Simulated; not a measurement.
# C2H2FSi, SMILES C#C[SiH]F: vertical energies of changing the electron count

Computed with an electronic-structure code through its Python package.

Typed at the interpreter:
```pycon
>>> import dft
>>> from ase import Atoms
>>> def energy(molecule, charge=0, unpaired=0):
...     calc = molecule.calculation().basis(gaussian="def2-SVPD").functional("b3lyp")
...     if charge:
...         calc = calc.charge(charge)
...     if unpaired:
...         calc = calc.spin("collinear", total=unpaired)
...     report = calc.run().report
...     if report["published_state_doubts"]:
...         print("  doubts:", report["published_state_doubts"])
...     return report["free_energy_ev"]
...
>>> atoms = Atoms(["C", "C", "Si", "F", "H", "H"], positions=[
...     (0.1611, -0.7167, -1.6032),
...     (0.1984, -0.2238, -0.5061),
...     (0.3036, 0.4798, 1.2092),
...     (-0.4787, -0.4111, 2.2057),
...     (0.0285, -1.0818, -2.6159),
...     (-0.1708, 1.8895, 1.2641),
... ])
>>> c2h2fsi = dft.Crystal.molecule_from_ase(atoms)
>>> parent = energy(c2h2fsi, 0, 1)

>>> cation = energy(c2h2fsi, 1, 0)
>>> print(f"E(N)   = {parent:.5f} eV")
E(N)   = -12693.80249 eV
>>> print(f"E(N-1) = {cation:.5f} eV  (0 unpaired)")
E(N-1) = -12685.28001 eV  (0 unpaired)
>>> print(f"vertical ionisation energy {cation - parent:.3f} eV")
vertical ionisation energy 8.522 eV
>>> anion = energy(c2h2fsi, -1, 0)
>>> print(f"E(N+1) = {anion:.5f} eV  (0 unpaired)")
E(N+1) = -12694.64067 eV  (0 unpaired)
>>> print(f"vertical electron affinity {parent - anion:.3f} eV" + ("" if anion < parent else " (unbound in this basis)"))
vertical electron affinity 0.838 eV
>>> print(f"fundamental gap IP - EA = {cation + anion - 2 * parent:.3f} eV")
fundamental gap IP - EA = 7.684 eV
```

At this unrelaxed geometry removing an electron costs 8.52 eV and adding one releases 0.84 eV.

Notes:
- The settings weren't tested for convergence.
- The geometry is a force-field or estimated start, not a minimum of this method, and the basis set is short of its limit. All parts are taken at fixed geometry, without zero-point energy. At an unrelaxed start these energies can be a whole eV from those at the minimum, and a small affinity can change sign.
- The species is open-shell (spin multiplicity 2).
- b3lyp holds the VWN-RPA fit, as in Gaussian; the form of ORCA and Turbomole is b3lyp5.
- Only the spin states typed were run; another state of an ion can lie lower, by up to an eV or two.
- Hardware and time: 15 s on 1 thread of Intel(R) Xeon(R) Platinum 8259CL CPU @ 2.50GHz (Skylake/Cascade Lake) (shared host), peak memory 0.3 GiB.

(Lines on the test bed's own set-up are left out of the output.)
